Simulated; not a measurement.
**BeZn2O3: what a guessed cell relaxes into**

Where does this trial cell of BeZn2O3 go when cell and atoms are let free?

Program: an electronic-structure code. Level of theory: DFT PBE, scalar-relativistic, plane waves, PAW. These are calculated values, not measurements.

**1. Starting point**

The structure is tetragonal, space group I4/mmm (No. 139). Conventional cell: a = 3.109 Å, b = 3.109 Å, c = 13.191 Å, α = 90.00°, β = 90.00°, γ = 90.00°. Around Be (site symmetry 4/mmm) lie 6 O at 2.20 Å. Around Zn (site symmetry 4mm) lie 6 O at 2.20 Å. O (site symmetry 4/mmm) has 4 Be at 2.20 Å and 2 Zn at 2.20 Å as nearest neighbours. O (site symmetry 4mm) is surrounded by 5 Zn at 2.20 Å and 1 Be at 2.20 Å.

Structure file:

```
CELL_PARAMETERS angstrom
-1.55452 1.55452 6.59526
1.55452 -1.55452 6.59526
1.55452 1.55452 -6.59526
ATOMIC_POSITIONS crystal
Be 0.50000 0.50000 0.00000
Zn 0.83333 0.83333 0.00000
Zn 0.16667 0.16667 0.00000
O 0.00000 0.00000 0.00000
O 0.66667 0.66667 0.00000
O 0.33333 0.33333 0.00000
```

The start is an ordering of an alloy on its end members' structure types: elements ordered on the sites of the ZnO type, Be/Zn on Zn (I4/mmm, No. 139).

**2. A first look at the guess**

Contents of input.yaml:

```yaml
crystal:
  lattice:
    - [-1.55451862, 1.55451862, 6.59526393]
    - [1.55451862, -1.55451862, 6.59526393]
    - [1.55451862, 1.55451862, -6.59526393]
  atoms:
    - { symbol: Be, position: [0.5, 0.5, 0.0] }
    - { symbol: Zn, position: [0.83333333, 0.83333333, 0.0] }
    - { symbol: Zn, position: [0.16666667, 0.16666667, 0.0] }
    - { symbol: O, position: [0.0, 0.0, 0.0] }
    - { symbol: O, position: [0.66666667, 0.66666667, 0.0] }
    - { symbol: O, position: [0.33333333, 0.33333333, 0.0] }
basis:
  ecutwfc: 420
kpoints:
  mp_grid: { grid: [8, 8, 8] }
hamiltonian:
  xc: pbe
scf:
  occupations: { method: gaussian, width: 0.1 }
  lower_state_search: "off"
output:
  forces: true
  stress: true
  eigenvalues: true
```

Command:

```bash
$ dft run input.yaml --threads 1 --pin off --max-ram 2560MiB --backend cpu --events-out ev --progress --plain --runs-dir out
```

The log of the run, shortened:

```text
Warning: RAYON_NUM_THREADS=1 ignored (pool sized by the plan → 1); use --threads N
[...]
Pseudopotentials: kind: paw
Pseudopotential: Be, paw, valence charge 2, recommended cutoff 420 eV (normal), Be.paw
Pseudopotential: Zn, paw, valence charge 12, recommended cutoff 420 eV (normal), Zn.paw
Pseudopotential: O, paw, valence charge 6, recommended cutoff 420 eV (normal), O.paw
Functional definition: PBE
[...]
Crystal: 6 atoms, lattice volume = 63.751 Å³
Basis set: ecut = 420 eV, 1275 PW (Γ), FFT grids on a1+a3, a2+a3, a3, exchange–correlation on 48×48×96 points (8 copies of the dense FFT grid, shifted against one another)
Bands: 28, of which v1, the nominal top of the filled ones, is band 22 counted from 1 (21 counted from 0)
[...]
SCF converged after 7 iterations
Free energy (F): -8433.232002 eV
[...]
E sigma→0 (E₀):  -8433.232002 eV
Fermi energy:    7.387149 eV
[...]
--- Forces (eV/Å), atoms counted from 1 ---
  atom   1  Be    -0.00000000     0.00000000    -0.00000000
  atom   2  Zn     0.00000000     0.00000000     0.25944969
  atom   3  Zn     0.00000000     0.00000000    -0.25944969
  atom   4  O      0.00000000     0.00000000     0.00000000
  atom   5  O      0.00000000     0.00000000    -1.00439735
  atom   6  O      0.00000000     0.00000000     1.00439735
[...]
--- Stress (GPa, compression-positive) ---
      -20.149136       0.000000       0.000000
        0.000000     -20.149136       0.000000
        0.000000      -0.000000     -20.289233
  P = ⅓ Tr σ = -20.1958 GPa (-201.958 kbar)
--- Band table (eV; the first three rows and the last of 59) ---
[... band rows left out ...]
[...]
```

Run time: 6.3 s. Hardware: 1 thread of AMD EPYC 7R43 (Zen 3), shared host; peak memory 0.43 GiB.

Read-out: pressure -20.2 GPa, largest force 1.00 eV/Å, gap on this mesh 0.84 eV. A guess like this is first relaxed loosely on the coarse mesh.

**3. Coarse relaxation**

input.yaml, as its differences from that of step 2:

```diff
@@ -25 +25,6 @@
   eigenvalues: true
+relax:
+  adjacent_minimum: "off"
+  f_tol: 0.04
+  max_steps: 70
+  cell: { stress_tol: 0.4 }
```

Command:

```bash
$ dft run input.yaml --threads 1 --pin off --max-ram 2560MiB --backend cpu --events-out ev --progress --plain --runs-dir out
```

The log of the run:

```text
Warning: RAYON_NUM_THREADS=1 ignored (pool sized by the plan → 1); use --threads N
basis.fft_grid_basis auto: the FFT boxes are laid along the combinations [[1, 0, 1], [0, 1, 1], [0, 0, 1]] of the cell's own vectors, 3.109, 3.109 and 6.952 Å long. The dense box has 24×24×48 points. Along the cell's own vectors, as sized, it would have 48×48×48, 4.00 times as many. Of the 16 symmetry operations that the crystal satisfies within crystal.symmetry.tolerance (time reversal apart; of a slab, those that keep its plane) the dense box along the cell's own vectors carries 16, and the one as laid loses 12 of those. basis.fft_grid_basis: typed keeps the cell's own vectors: state it where this run's energies or levels are differenced outside the engine with another run's, or held beside a run that keeps those vectors.
Engine: dft, x86_64-unknown-linux-gnu
Pseudopotentials: kind: paw
Pseudopotential: Be, paw, valence charge 2, recommended cutoff 420 eV (normal), Be.paw
Pseudopotential: Zn, paw, valence charge 12, recommended cutoff 420 eV (normal), Zn.paw
Pseudopotential: O, paw, valence charge 6, recommended cutoff 420 eV (normal), O.paw
Functional definition: PBE
  parameter kappa = 0.804
  parameter beta = 0.06672455060314922
  exchange = pbe_x(kappa = kappa, mu = beta*pi^2/3)
  correlation = pbe_c(beta = beta)
Crystal: 6 atoms, lattice volume = 63.751 Å³
Basis set: ecut = 420 eV, 1275 PW (Γ), FFT grids on a1+a3, a2+a3, a3, exchange–correlation on 48×48×96 points (8 copies of the dense FFT grid, shifted against one another)
Bands: 28, of which v1, the nominal top of the filled ones, is band 22 counted from 1 (21 counted from 0)
Symmetry: 16 space group operations
Space group: I4/mmm (ITA 139), of the structure as read, at distance tolerance 4.0e-5 Å
k-points: 59 of 512
Non-local potential: Be, projectors of the file, l = 0: 2, l = 1: 2, l = 2: 1
Non-local potential: Zn, projectors of the file, l = 0: 2, l = 1: 2, l = 2: 3, l = 3: 1
Non-local potential: O, projectors of the file, l = 0: 2, l = 1: 2, l = 2: 1
PAW form: soft (Blöchl's): semilocal exchange-correlation on the pseudo side does not see the compensation charge
PAW one-centre angular grid: Be, 110 points (default); XC on 64 Gauss nodes
PAW one-centre angular grid: Zn, 590 points (default); XC on 64 Gauss nodes
PAW one-centre angular grid: O, 110 points (default); XC on 64 Gauss nodes
Initial density: superposition of atomic densities (neutral atoms: chi_scale 0, normalization atom), corrected by the library's trained network
Initial wavefunctions: pseudopotential atomic-orbital guess
Functional: x = pbe(κ = 0.804, μ = 0.2195149727645171), c = pbe(β = 0.06672455060314922)
SCF iter   1: F=—  HF=-8433.233487 eV  |F-HF|=—  |Δ(HF+E_count)|=         —  Δρ=2.79e-3  dr2=6.52e-3  ethr=1.77e-3  ⟨swp⟩=5.5  Hψ=7291  notcnv=0  defer=2
preconditioner: auto → Resta (q_TF=auto, 2.565 Å⁻¹)  ε∞=7.3  [insulator: Δε(μ)=0.802 eV  Ē_g=12.263 eV  σ=0.100 eV  W_gap=1.00  n_scr=20 (ndim 8)  ℏωp=30.8 eV  f_vac=0.000  D(μ)=0.00/eV (n_scr^D=0)  ε∞_Penn≈7.3]
SCF iter   2: F=—  HF=-8433.232864 eV  |F-HF|=—  |Δ(HF+E_count)|=   6.23e-4  Δρ=1.11e-3  dr2=3.05e-3  ethr=1.48e-5  ⟨swp⟩=1.8  Hψ=2582  notcnv=0  defer=1
SCF iter   3: F=—  HF=-8433.232319 eV  |F-HF|=—  |Δ(HF+E_count)|=   5.45e-4  Δρ=6.71e-4  dr2=9.71e-4  ethr=6.92e-6  ⟨swp⟩=1.4  Hψ=1804  notcnv=0  defer=3
SCF iter   4: F=—  HF=-8433.232074 eV  |F-HF|=—  |Δ(HF+E_count)|=   2.45e-4  Δρ=5.64e-4  dr2=1.57e-4  ethr=2.21e-6  ⟨swp⟩=2.0  Hψ=2629  notcnv=0  defer=3
SCF iter   5: F=—  HF=-8433.232006 eV  |F-HF|=—  |Δ(HF+E_count)|=   6.82e-5  Δρ=1.67e-4  dr2=1.89e-5  ethr=3.58e-7  ⟨swp⟩=2.0  Hψ=2666  notcnv=0  defer=3
SCF iter   6: F=—  HF=-8433.232002 eV  |F-HF|=—  |Δ(HF+E_count)|=   4.06e-6  Δρ=4.82e-5  dr2=1.74e-6  ethr=4.29e-8  ⟨swp⟩=2.1  Hψ=2607  notcnv=0  defer=3
SCF iter   7: F=-8433.232002 eV  HF=-8433.232002 eV  |F-HF|=5.90e-9  |Δ(HF+E_count)|=   1.18e-7  Δρ=1.18e-5  dr2=7.36e-8  ethr=2.27e-10  ⟨swp⟩=6.1  Hψ=7992  notcnv=0
SCF 1 converged in 7 iterations: F = -8433.232002 eV  dr2 = 7.36e-8
relax step   1: F+E_penalty+E_count = -8433.23200159 eV  Δ(F+E_penalty+E_count) = +0.000e0 eV  max|allowed force component| = 1.004e0 eV/Å  Δτ_max = 0.0000 Å  P = -20.196 GPa  Ω = 63.751 Å³  (7 SCF iters, dr2 threshold 1.00e-7 eV, accepted)
Crystal: 6 atoms, lattice volume = 56.671 Å³
Basis set: ecut = 420 eV, 1073 PW (Γ), FFT grids on a1+a3, a2+a3, a3, exchange–correlation on 48×48×96 points (8 copies of the dense FFT grid, shifted against one another)
Initial density: handed on by an earlier stage of this run
Initial wavefunctions: those handed on with the density
iter 1 solved again at ethr=1.67e-4 eV; its pass at ethr=3.10e-3 eV (dr2=7.37e-2 eV) is discarded
SCF iter   1: F=—  HF=-8434.086272 eV  |F-HF|=—  |Δ(HF+E_count)|=         —  Δρ=1.39e-2  dr2=7.19e-2  ethr=1.67e-4  ⟨swp⟩=1.1  Hψ=8376  notcnv=0
preconditioner: auto → Resta (q_TF=auto, 2.616 Å⁻¹)  ε∞=6.8  [insulator: Δε(μ)=1.564 eV  Ē_g=13.581 eV  σ=0.100 eV  W_gap=1.00  n_scr=20 (ndim 8)  ℏωp=32.7 eV  f_vac=0.000  D(μ)=0.00/eV (n_scr^D=0)  ε∞_Penn≈6.8]
SCF iter   2: F=—  HF=-8434.065423 eV  |F-HF|=—  |Δ(HF+E_count)|=   2.08e-2  Δρ=5.16e-3  dr2=9.56e-3  ethr=1.63e-4  ⟨swp⟩=2.0  Hψ=3073  notcnv=0
SCF iter   3: F=—  HF=-8434.063158 eV  |F-HF|=—  |Δ(HF+E_count)|=   2.26e-3  Δρ=2.98e-3  dr2=3.98e-3  ethr=2.17e-5  ⟨swp⟩=2.0  Hψ=2527  notcnv=0
SCF iter   4: F=—  HF=-8434.062982 eV  |F-HF|=—  |Δ(HF+E_count)|=   1.76e-4  Δρ=1.12e-3  dr2=4.31e-4  ethr=9.04e-6  ⟨swp⟩=2.0  Hψ=2559  notcnv=0
SCF iter   5: F=—  HF=-8434.063155 eV  |F-HF|=—  |Δ(HF+E_count)|=   1.73e-4  Δρ=4.62e-4  dr2=6.88e-5  ethr=9.79e-7  ⟨swp⟩=2.0  Hψ=3245  notcnv=0
SCF iter   6: F=—  HF=-8434.063186 eV  |F-HF|=—  |Δ(HF+E_count)|=   3.11e-5  Δρ=8.25e-5  dr2=3.05e-6  ethr=1.56e-7  ⟨swp⟩=2.0  Hψ=2520  notcnv=0
SCF iter   7: F=—  HF=-8434.063188 eV  |F-HF|=—  |Δ(HF+E_count)|=   2.06e-6  Δρ=7.59e-5  dr2=2.54e-6  ethr=1.36e-9  ⟨swp⟩=7.6  Hψ=8023  notcnv=0
SCF iter   8: F=-8434.063188 eV  HF=-8434.063188 eV  |F-HF|=3.43e-9  |Δ(HF+E_count)|=   3.41e-7  Δρ=1.52e-5  dr2=7.82e-8  ethr=1.36e-9  ⟨swp⟩=4.1  Hψ=7433  notcnv=0
SCF 2 converged in 8 iterations: F = -8434.063188 eV  dr2 = 7.82e-8
relax step   2: F+E_penalty+E_count = -8434.06318774 eV  Δ(F+E_penalty+E_count) = -8.312e-1 eV  max|allowed force component| = 6.581e-1 eV/Å  Δτ_max = 0.0963 Å  P = -7.339 GPa  Ω = 56.671 Å³  energy of the carried Pulay correction = +3.307e-2 eV  (8 SCF iters, dr2 threshold 6.00e-7 eV, accepted)
Crystal: 6 atoms, lattice volume = 52.403 Å³
Basis set: ecut = 420 eV, 1017 PW (Γ), FFT grids on a1+a3, a2+a3, a3, exchange–correlation on 48×48×96 points (8 copies of the dense FFT grid, shifted against one another)
iter 1 solved again at ethr=2.33e-4 eV; its pass at ethr=3.10e-3 eV (dr2=1.03e-1 eV) is discarded
SCF iter   1: F=—  HF=-8434.259159 eV  |F-HF|=—  |Δ(HF+E_count)|=         —  Δρ=1.64e-2  dr2=1.03e-1  ethr=2.33e-4  ⟨swp⟩=1.1  Hψ=10346  notcnv=0
preconditioner: auto → Resta (q_TF=auto, 2.650 Å⁻¹)  ε∞=6.7  [insulator: Δε(μ)=1.879 eV  Ē_g=14.225 eV  σ=0.100 eV  W_gap=1.00  n_scr=20 (ndim 8)  ℏωp=34.0 eV  f_vac=0.000  D(μ)=0.00/eV (n_scr^D=0)  ε∞_Penn≈6.7]
SCF iter   2: F=—  HF=-8434.233111 eV  |F-HF|=—  |Δ(HF+E_count)|=   2.60e-2  Δρ=6.84e-3  dr2=1.87e-2  ethr=2.33e-4  ⟨swp⟩=2.1  Hψ=2936  notcnv=0
SCF iter   3: F=—  HF=-8434.230455 eV  |F-HF|=—  |Δ(HF+E_count)|=   2.66e-3  Δρ=3.02e-3  dr2=3.73e-3  ethr=4.24e-5  ⟨swp⟩=2.0  Hψ=3070  notcnv=0
SCF iter   4: F=—  HF=-8434.230241 eV  |F-HF|=—  |Δ(HF+E_count)|=   2.15e-4  Δρ=1.24e-3  dr2=5.21e-4  ethr=8.47e-6  ⟨swp⟩=2.0  Hψ=2750  notcnv=0
SCF iter   5: F=—  HF=-8434.230328 eV  |F-HF|=—  |Δ(HF+E_count)|=   8.70e-5  Δρ=4.50e-4  dr2=7.87e-5  ethr=1.18e-6  ⟨swp⟩=2.0  Hψ=2774  notcnv=0
SCF iter   6: F=—  HF=-8434.230325 eV  |F-HF|=—  |Δ(HF+E_count)|=   2.57e-6  Δρ=1.47e-4  dr2=7.80e-6  ethr=1.79e-7  ⟨swp⟩=2.0  Hψ=2812  notcnv=0
SCF iter   7: F=—  HF=-8434.230326 eV  |F-HF|=—  |Δ(HF+E_count)|=   9.82e-7  Δρ=6.50e-5  dr2=1.51e-6  ethr=1.77e-8  ⟨swp⟩=2.0  Hψ=2893  notcnv=0  defer=1
SCF iter   8: F=-8434.230327 eV  HF=-8434.230327 eV  |F-HF|=3.45e-8  |Δ(HF+E_count)|=   4.76e-7  Δρ=2.02e-5  dr2=1.57e-7  ethr=1.36e-9  ⟨swp⟩=7.1  Hψ=8754  notcnv=0
SCF 3 converged in 8 iterations: F = -8434.230327 eV  dr2 = 1.57e-7
relax step   3: F+E_penalty+E_count = -8434.23032660 eV  Δ(F+E_penalty+E_count) = -1.671e-1 eV  max|allowed force component| = 9.233e-2 eV/Å  Δτ_max = 0.1149 Å  P = +6.935 GPa  Ω = 52.403 Å³  energy of the carried Pulay correction = +5.496e-2 eV  (8 SCF iters, dr2 threshold 6.00e-7 eV, accepted)
[... 11 lines left out ...]
relax step   4: F+E_penalty+E_count = -8434.26108672 eV  Δ(F+E_penalty+E_count) = -3.076e-2 eV  max|allowed force component| = 1.360e-1 eV/Å  Δτ_max = 0.0096 Å  P = +0.393 GPa  Ω = 54.195 Å³  energy of the carried Pulay correction = +4.558e-2 eV  (6 SCF iters, dr2 threshold 6.00e-7 eV, accepted)
[... 10 lines left out ...]
relax step   5: F+E_penalty+E_count = -8434.26379840 eV  Δ(F+E_penalty+E_count) = -2.712e-3 eV  max|allowed force component| = 3.739e-2 eV/Å  Δτ_max = 0.0079 Å  P = +0.079 GPa  Ω = 54.383 Å³  energy of the carried Pulay correction = +4.461e-2 eV  (6 SCF iters, dr2 threshold 6.00e-7 eV, accepted)
[... 12 lines left out ...]
relax step   6: F+E_penalty+E_count = -8434.26480903 eV  Δ(F+E_penalty+E_count) = -1.011e-3 eV  max|allowed force component| = 3.950e-2 eV/Å  Δτ_max = 0.0031 Å  P = +0.033 GPa  Ω = 54.470 Å³  energy of the carried Pulay correction = +4.416e-2 eV  (6 SCF iters, dr2 threshold 6.00e-7 eV, accepted)
[... 11 lines left out ...]
relax step   7: F+E_penalty+E_count = -8434.24320053 eV  Δ(F+E_penalty+E_count) = +2.161e-2 eV  max|allowed force component| = 3.965e-2 eV/Å  Δτ_max = 0.0000 Å  P = -0.578 GPa  Ω = 54.470 Å³  stress off target by 1.06e0 GPa  SCF on the basis re-selected at this cell (its energy is not comparable with the rows above)  (6 SCF iters)
[... 12 lines left out ...]
relax step   8: F+E_penalty+E_count = -8434.24603925 eV  Δ(F+E_penalty+E_count) = -2.839e-3 eV  max|allowed force component| = 8.947e-3 eV/Å  Δτ_max = 0.0121 Å  P = -0.021 GPa  Ω = 54.310 Å³  energy of the carried Pulay correction = +7.605e-4 eV  (6 SCF iters, dr2 threshold 6.00e-7 eV, accepted)
iter 1 solved again at ethr=2.35e-7 eV; its pass at ethr=3.10e-3 eV (dr2=1.03e-4 eV) is discarded
SCF iter   1: F=—  HF=-8434.245448 eV  |F-HF|=—  |Δ(HF+E_count)|=         —  Δρ=7.97e-5  dr2=4.56e-7  ethr=2.35e-7  ⟨swp⟩=2.8  Hψ=11336  notcnv=0
SCF iter   2: F=—  HF=-8434.245362 eV  |F-HF|=—  |Δ(HF+E_count)|=   8.52e-5  Δρ=4.42e-5  dr2=1.71e-7  ethr=1.04e-9  ⟨swp⟩=2.0  Hψ=2944  notcnv=0
SCF iter   3: F=—  HF=-8434.245363 eV  |F-HF|=—  |Δ(HF+E_count)|=   4.23e-7  Δρ=1.15e-5  dr2=1.72e-8  ethr=3.89e-10  ⟨swp⟩=2.0  Hψ=2810  notcnv=0
iter 4 did not close the SCF: its close was put off for the readings that it lacked (scf_convergence_deferred on its scf_iter line)
SCF iter   4: F=-8434.245363 eV  HF=-8434.245363 eV  |F-HF|=3.40e-10  |Δ(HF+E_count)|=   1.26e-8  Δρ=2.13e-6  dr2=1.76e-9  ethr=3.90e-11  ⟨swp⟩=2.0  Hψ=2940  notcnv=0
iter 5 did not close the SCF: its close was put off for the readings that it lacked (scf_convergence_deferred on its scf_iter line)
SCF iter   5: F=-8434.245363 eV  HF=-8434.245363 eV  |F-HF|=3.64e-11  |Δ(HF+E_count)|=  6.84e-10  Δρ=8.35e-7  dr2=3.36e-10  ethr=4.00e-12  ⟨swp⟩=2.7  Hψ=2898  notcnv=0
SCF iter   6: F=-8434.245363 eV  HF=-8434.245363 eV  |F-HF|=1.09e-11  |Δ(HF+E_count)|=  1.07e-10  Δρ=2.28e-7  dr2=3.41e-11  ethr=1.00e-12  ⟨swp⟩=1.8  Hψ=4997  notcnv=0
SCF 9 converged in 6 iterations: F = -8434.245363 eV  dr2 = 3.41e-11
relax step   9: F+E_penalty+E_count = -8434.24536286 eV  Δ(F+E_penalty+E_count) = +6.764e-4 eV  max|allowed force component| = 8.753e-3 eV/Å  Δτ_max = 0.0000 Å  P = -0.030 GPa  Ω = 54.310 Å³  stress off target by 1.53e-1 GPa  SCF on the basis re-selected at this cell (its energy is not comparable with the rows above)  (6 SCF iters)
basis re-selected at this cell: Δ(F+E_penalty+E_count) = +6.764e-4 eV, ΔP = -0.009 GPa vs the last step (what re-selecting the basis moved, of the pressure what is left beyond the Pulay correction that the steps carried, after the strain that the cell walked since its last selection, with what the two solves' SCF thresholds leave and, on support functions, any second-order correction that the steps lacked; it is no measure of the basis error at this ecutwfc). This SCF's stress stands 1.53e-1 GPa from its target on what of the cell is left free (relax.cell.stress_tol is 4.00e-1 GPa) and its largest allowed force component is 8.75e-3 eV/Å (relax.f_tol is 4.00e-2 eV/Å): within both
SCF converged after 6 iterations
Free energy (F): -8434.245363 eV
Harris-Foulkes:  -8434.245363 eV  (|F-HF|=1.09e-11)
Internal energy: -8434.245363 eV  (E = F + TS)
E sigma→0 (E₀):  -8434.245363 eV
Fermi energy:    10.001647 eV
--- Per-component energies (eV) ---
  E_band       = 146.447756
  E_kinetic    = 806.892373
  E_local      = -4136.319304  (includes V_loc(G=0)·N_el)
  E_nonlocal   = 1391.209167
  E_hartree    = 1706.653021
  E_xc         = -513.281306
  E_vxc        = -404.902364  (∫ρ·V_xc dr)
  E_paw        = -4202.037964  (= ΣΔE_a)
  E_vpaw       = -923.744355  (= ΣTr[D̂ρ^β])
  E_aug_tail   = 0.006534  (compensation charges beyond the density's cutoff)
  E_ewald      = -3487.367885
  E_smearing   = -0.000000  (= −TS)
  E_closure    = -0.000000  (closes the sum)
  Σ components = -8434.245363   (vs F -8434.245363, Δ=0.00e0)
--- Forces (eV/Å), atoms counted from 1 ---
  atom   1  Be     0.00000000     0.00000000     0.00000000
  atom   2  Zn     0.00000000    -0.00000000    -0.00575320
  atom   3  Zn     0.00000000    -0.00000000     0.00575320
  atom   4  O     -0.00000000    -0.00000000     0.00000000
  atom   5  O      0.00000000     0.00000000     0.00875253
  atom   6  O      0.00000000     0.00000000    -0.00875253
  max |Σ_I F_I| component: 5.53e-18 eV/Å
--- Stress (GPa, compression-positive) ---
        0.031862      -0.000000       0.000000
       -0.000000       0.031862      -0.000000
       -0.000000       0.000000      -0.152740
  P = ⅓ Tr σ = -0.0297 GPa (-0.297 kbar)
--- Band table (eV; the first three rows and the last of 59) ---
  k-point 0: bands = ["-9.6854", "-8.7511", "-7.6510", "2.6523", "3.3193", "3.8352", "4.0807", "4.2926", "4.2926", "4.3138", "4.3138", "4.4492", "4.5706", "4.9911", "6.4846", "6.6001", "6.6001", "6.7908", "6.7908", "7.3602", "8.2971", "8.2971", "10.7902", "14.9267", "16.3354", "19.3505", "20.3884", "21.2079"]
  k-point 1: bands = ["-9.4556", "-8.6302", "-7.6172", "2.7021", "2.9368", "3.7544", "3.8475", "3.8789", "3.8854", "4.2803", "4.3722", "4.3845", "4.5895", "5.1522", "5.7160", "6.4450", "6.5631", "6.9707", "7.2674", "7.5082", "8.1103", "8.2949", "12.2056", "15.6697", "16.4607", "19.3528", "19.6982", "20.0305"]
  k-point 2: bands = ["-8.8885", "-8.3884", "-7.5507", "2.7251", "2.7277", "3.1752", "3.3445", "3.5218", "3.6543", "4.1916", "4.4558", "4.4586", "4.6680", "5.3548", "5.6735", "5.9469", "6.0435", "6.3389", "6.6664", "7.6810", "8.1077", "8.8868", "13.9141", "16.7840", "16.8952", "18.7622", "19.0037", "19.0368"]
  k-point 58: bands = ["-9.2950", "-9.2851", "-7.5239", "3.1405", "3.4765", "3.8289", "4.0873", "4.1699", "4.1699", "4.3947", "4.4503", "4.5249", "4.5249", "4.5697", "6.0961", "6.0961", "6.4921", "6.7936", "7.2479", "7.2479", "8.2777", "8.2777", "12.5756", "13.2804", "15.5816", "19.8935", "21.0585", "21.2607"]
--- Relaxed structure (7 steps of the walk, 7 accepted, 2 SCFs on fresh bases) ---
  F+E_penalty+E_count = -8434.24536286 eV   max|allowed force component| = 8.753e-3 eV/Å   (the final SCF, on the basis selected at the relaxed cell)
  cell:  # Å, volume = 54.3097 Å³
    - [-1.5034697669267572, 1.5034697669267572, 6.006593130673649]
    - [1.5034697669267572, -1.5034697669267572, 6.006593130673649]
    - [1.5034697669267572, 1.5034697669267572, -6.006593130673649]
  atoms:
    - { symbol: Be, position: [0.5, 0.5, 7.764584184707112e-34] }
    - { symbol: Zn, position: [0.8362109013652311, 0.8362109013652311, -2.618765676014783e-34] }
    - { symbol: Zn, position: [0.16378909863476906, 0.16378909863476906, -2.168478647274903e-34] }
    - { symbol: O, position: [8.931912151448816e-19, 8.93191215144883e-19, 1.0336462944934118e-33] }
    - { symbol: O, position: [0.650970709852108, 0.650970709852108, -5.640211034350627e-34] }
    - { symbol: O, position: [0.349029290147892, 0.349029290147892, -7.260531592730889e-34] }
```

It took 63 s on 1 thread of AMD EPYC 7R43 (Zen 3), shared host; peak memory 0.45 GiB.

The steps of the relaxation:

| step | E - E(step 1) (eV/cell) | largest force component (eV/Å) | pressure (GPa) | volume (Å³) |
| --- | --- | --- | --- | --- |
| 1 | 0.0000 | 1.0044 | -20.20 | 63.75 |
| 2 | -0.8312 | 0.6581 | -7.34 | 56.67 |
| 3 | -0.9983 | 0.0923 | 6.93 | 52.40 |
| 4 | -1.0291 | 0.1360 | 0.39 | 54.20 |
| 5 | -1.0318 | 0.0374 | 0.08 | 54.38 |
| 6 | -1.0328 | 0.0395 | 0.03 | 54.47 |
| 7 | -1.0112 | 0.0396 | -0.58 | 54.47 |
| 8 | -1.0140 | 0.0089 | -0.02 | 54.31 |
| 9 | -1.0134 | 0.0088 | -0.03 | 54.31 |

Step 1 is the start. Steps 7, 9 each repeat the geometry before them on a plane-wave basis chosen anew, so the energy can jump there without any move.

Lengths and angles in the start's conventional setting:

|  | before | after | change |
| --- | --- | --- | --- |
| a (Å) | 3.109 | 3.007 | -3.3 % |
| b (Å) | 3.109 | 3.007 | -3.3 % |
| c (Å) | 13.191 | 12.013 | -8.9 % |
| volume (Å³/atom) | 10.63 | 9.05 | -14.8 % |
| shortest distance (Å) | 2.198 | 1.814 | -17.5 % |
| space group (0.01 Å) | I4/mmm | I4/mmm | same |

Forces and stress were held to the start's 16 operations: a distortion of lower symmetry was not tested.

[end of part 1 of 3]
